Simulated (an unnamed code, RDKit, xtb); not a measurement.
# C4H4FNOS: ranking a sample of isomers, part 2 of 2

Which of a sample of isomers of C4H4FNOS is the most stable in the gas at 298.15 K, and what are its properties? The sample is small against all isomers, and the most stable one of this formula need not be in it.

xtb, the unnamed code and PySCF; isolated molecules.

## (9) Last filter: a higher level

Single points at CCSD(T)/def2-SVP + MP2/def2-TZVPP - MP2/def2-SVP on the refined geometries decide the order.

c105b, CCSD(T)/def2-SVP:

input.yaml reads:

```yaml
crystal:
  periodic: [false, false, false]
  atoms:
    - {symbol: C, position_ang: [-0.149289, -3.530153, -0.449504]}
    - {symbol: C, position_ang: [-0.042176, -1.190254, -0.526479]}
    - {symbol: C, position_ang: [0.050364, 0.277444, 1.099873]}
    - {symbol: C, position_ang: [-0.006396, 1.162282, 0.061358]}
    - {symbol: F, position_ang: [-1.437968, -3.755066, -0.074532]}
    - {symbol: "N", position_ang: [0.028267, -1.056094, 0.756701]}
    - {symbol: O, position_ang: [-0.062949, -2.350624, -1.206003]}
    - {symbol: S, position_ang: [-0.096315, 0.297086, -1.450789]}
    - {symbol: H, position_ang: [0.178332, -4.335360, -1.123348]}
    - {symbol: H, position_ang: [0.473199, -3.451442, 0.454113]}
    - {symbol: H, position_ang: [0.108105, 0.558481, 2.152478]}
    - {symbol: H, position_ang: [-0.004839, 2.249895, 0.089345]}
basis:
  gaussian:
    orbitals: def2-SVP
correlation:
  method: ccsd_t
  frozen_orbitals: {H: 0, O: 1, C: 1, S: 5, "N": 1, F: 1}
```

Run with:

```console
dft run input.yaml --threads 4 --pin off --max-ram 7830MiB --events-out events.jsonl --progress --plain --runs-dir runs
```

What it wrote, cut to the lines that bear on the results:

```text
Warning: RAYON_NUM_THREADS=4 ignored (pool sized by the plan → 4); use --threads N
Functional definition: HF
  name "HF"
[...]
1355 factors; integrals over basis functions are off by at most 1.5e-3 eV
[...]
mean field -21214.74916803 eV, -779.6276520518 hartree, gradient 1.4e-6 eV, S^2 0.000000; 0 other end points of the search recorded, 0 dependent functions left out; unrestricted orbitals would lower it
12 core orbitals not correlated: weight in the atoms' cores, before any rotation towards them, 1.000 or more for the frozen orbitals, at most 0.000 for the correlated occupied ones
reference -21214.74916803 eV, -779.6276520518 hartree; 22, 22 occupied and 102, 102 virtual orbitals, 1355 factors
second order -32.01054257 eV of doubles, -0.00000000 eV of singles
cycle   1  -32.00203510 eV  change    8.5e-3 eV  update   1.4e-1
[...]
cycle  10  -33.08153227 eV  change   -1.5e-5 eV  update   2.1e-5
perturbative correction -1.21141038 eV, -0.0445185105 hartree
Total energy: -21249.04211069 eV, -780.8878944497 hartree
```

It took 20 s on 4 threads of Arm Neoverse V2, shared host; peak memory 1.1 GiB.

## (10) c105b at MP2/def2-TZVPP

input.yaml: that of step 9 with these lines changed.

```diff
@@ -16,6 +16,3 @@
 basis:
-  gaussian:
-    orbitals: def2-SVP
-correlation:
-  method: ccsd_t
-  frozen_orbitals: {H: 0, O: 1, C: 1, S: 5, "N": 1, F: 1}
+  gaussian: {orbitals: def2-TZVPP}
+correlation: {method: mp2, frozen_orbitals: {H: 0, O: 1, C: 1, S: 5, "N": 1, F: 1}}
```

Run with:

```console
dft run input.yaml --threads 4 --pin off --max-ram 7830MiB --events-out events.jsonl --progress --plain --runs-dir runs
```

What it wrote:

```text
Warning: RAYON_NUM_THREADS=4 ignored (pool sized by the plan → 4); use --threads N
Functional definition: HF
  name "HF"
  exchange = exact_x
  correlation = 0
1954 factors; integrals over basis functions are off by at most 1.2e-3 eV
mean field evaluation 1: about -21225.2782 eV, gradient 4.5e1 eV
mean field evaluation 2: about -21225.8248 eV, gradient 4.6e1 eV
mean field evaluation 4: about -21230.7622 eV, gradient 6.2e0 eV
mean field evaluation 8: about -21230.9079 eV, gradient 5.8e-1 eV
mean field evaluation 16: about -21230.9108 eV, gradient 2.3e-6 eV
mean field -21230.91080550 eV, -780.2215812739 hartree, gradient 2.2e-6 eV, S^2 0.000000; 0 other end points of the search recorded, 0 dependent functions left out; unrestricted orbitals would lower it
12 core orbitals not correlated: weight in the atoms' cores, before any rotation towards them, 1.000 or more for the frozen orbitals, at most 0.000 for the correlated occupied ones
reference -21230.91080550 eV, -780.2215812739 hartree; 22, 22 occupied and 281, 281 virtual orbitals, 1954 factors
second order -40.39007408 eV of doubles, -0.00000000 eV of singles
Total energy: -21271.30087958 eV, -781.7058891191 hartree
```

It took 6.9 s on 4 threads of Arm Neoverse V2, shared host; peak memory 1 GiB.

## (11) c821a at CCSD(T)/def2-SVP

input.yaml reads:

```yaml
basis:
  gaussian: {orbitals: def2-SVP}
crystal:
  periodic: [false, false, false]
  atoms:
    - {symbol: C, position_ang: [1.118183, -0.877340, 0.571728]}
    - {symbol: C, position_ang: [-0.650520, -1.252803, -0.917171]}
    - {symbol: C, position_ang: [-1.489737, -0.216878, -0.572756]}
    - {symbol: C, position_ang: [-2.519472, -0.099621, -1.554203]}
    - {symbol: F, position_ang: [0.398194, -0.696838, 1.720240]}
    - {symbol: "N", position_ang: [-2.508182, -0.948853, -2.557836]}
    - {symbol: O, position_ang: [0.456125, -1.729750, -0.308524]}
    - {symbol: S, position_ang: [-1.195718, -1.984440, -2.398695]}
    - {symbol: H, position_ang: [1.274220, 0.112788, 0.107160]}
    - {symbol: H, position_ang: [2.068403, -1.372081, 0.819861]}
    - {symbol: H, position_ang: [-1.399302, 0.383170, 0.330264]}
    - {symbol: H, position_ang: [-3.320351, 0.645921, -1.513595]}
correlation: {method: ccsd_t, frozen_orbitals: {H: 0, O: 1, C: 1, S: 5, "N": 1, F: 1}}
```

Run with:

```console
dft run input.yaml --threads 4 --pin off --max-ram 7830MiB --events-out events.jsonl --progress --plain --runs-dir runs
```

What it wrote, cut to the lines that bear on the results:

```text
Warning: RAYON_NUM_THREADS=4 ignored (pool sized by the plan → 4); use --threads N
Functional definition: HF
  name "HF"
[...]
1350 factors; integrals over basis functions are off by at most 1.4e-3 eV
[...]
mean field -21214.15071611 eV, -779.6056593493 hartree, gradient 2.4e-6 eV, S^2 0.000000; 0 other end points of the search recorded, 0 dependent functions left out; unrestricted orbitals would lower it
12 core orbitals not correlated: weight in the atoms' cores, before any rotation towards them, 1.000 or more for the frozen orbitals, at most 0.000 for the correlated occupied ones
reference -21214.15071611 eV, -779.6056593493 hartree; 22, 22 occupied and 102, 102 virtual orbitals, 1350 factors
second order -32.12842679 eV of doubles, -0.00000000 eV of singles
cycle   1  -32.06131783 eV  change    6.7e-2 eV  update   1.5e-1
[...]
cycle  10  -33.17523704 eV  change   -1.1e-5 eV  update   2.6e-5
perturbative correction -1.23098837 eV, -0.0452379882 hartree
Total energy: -21248.55694152 eV, -780.8700648116 hartree
```

Wall time 20 s (4 threads of Arm Neoverse V2, shared host); peak memory 1.1 GiB.

For c105b, c821a the log finds that unrestricted Hartree-Fock orbitals lie lower, a sign to watch the closed-shell reference there.

## (12) Putting it together

Energies in kcal/mol from c105b; G adds the thermal terms to the CCSD(T)/def2-SVP + MP2/def2-TZVPP - MP2/def2-SVP energy. The columns left of the relaxed level are at the tight-binding geometries.

| label | SMILES | spin | r2SCAN-D4/def2-SVP | B3LYP-D3(BJ)/def2-SVP | HF/def2-SVP | MP2/def2-SVP | CCSD(T)/def2-SVP + MP2/def2-TZVPP - MP2/def2-SVP | G | share at equilibrium | T1 |
| --- | --- | --- | --- | --- | --- | --- | --- | --- | --- | --- |
| c105b | FCOc1nccs1 | singlet | 0.0 | 0.0 | 0.0 | 0.0 | 0.0 | 0.0 | 100.0 % | 0.014 |
| c821a | FCOc1ccns1 | singlet | 11.3 | 10.2 | 13.8 | 11.1 | 8.0 | 8.0 | < 0.1 % | 0.015 |
| c105bt | [F][CH2][O][C]1[N][CH][CH][S]1 ‡ | triplet | 85.9 | 69.1 | 55.6 | 89.4 | 75.6 | 72.9 | < 0.1 % | 0.030 |

‡ marks the bonded skeleton alone, with all bonds drawn single: no Lewis structure was assigned that passes a check against the bond lengths.

Lowest found: c105b, `FCOc1nccs1`, a singlet. Bond lengths: C3–C4 1.366 Å, C1–F5 1.361 Å, C2–N6 1.292 Å, C3–N6 1.377 Å, C1–O7 1.404 Å, C2–O7 1.345 Å, C2–S8 1.752 Å, C4–S8 1.744 Å, C1–H9 1.100 Å, C1–H10 1.100 Å, C3–H11 1.091 Å, C4–H12 1.088 Å. Some angles: C3–C4–S8 109.9°, C4–C3–N6 115.9°, F5–C1–O7 110.2°, C2–N6–C3 110.4°, N6–C2–O7 126.3°, N6–C2–S8 115.9°, O7–C2–S8 117.7°, C1–O7–C2 117.0°, C2–S8–C4 87.8°, C3–C4–H12 128.9°.

```xyz
12

C    -0.1493   -3.5302   -0.4495
C    -0.0422   -1.1903   -0.5265
C     0.0504    0.2774    1.0999
C    -0.0064    1.1623    0.0614
F    -1.4380   -3.7551   -0.0745
N     0.0283   -1.0561    0.7567
O    -0.0629   -2.3506   -1.2060
S    -0.0963    0.2971   -1.4508
H     0.1783   -4.3354   -1.1233
H     0.4732   -3.4514    0.4541
H     0.1081    0.5585    2.1525
H    -0.0048    2.2499    0.0893
```

## (13) Outcome

What follows sums up all 2 parts.

| quantity | value |
| --- | --- |
| lowest structure found | FCOc1nccs1, singlet |
| next finalist | FCOc1ccns1, singlet, 8.0 kcal/mol higher in G |
| share at equilibrium, among the finalists | 100.0 % |
| funnel | 19 starts, 19 minima at GFN2-xTB, 6 screening runs, 3 relaxed, 3 ranked |

In words: `FCOc1nccs1` comes out lowest. Among the finalists first place is clear (8.0 kcal/mol); structures outside the list aren't covered. r2SCAN-D4/def2-SVP, B3LYP-D3(BJ)/def2-SVP, HF/def2-SVP and MP2/def2-SVP already put its bonding pattern lowest among the structures in one piece. 3 minima inside the window were never screened. Lowest found is not proven lowest: the search is finite, and each finalist counts with one conformer. Only 6 drawn patterns were tried, so whole families of isomers are missing, and the result ranks this sample alone. The lowest isomer need not be the one that is made and kept in a bottle, which depends on barriers.
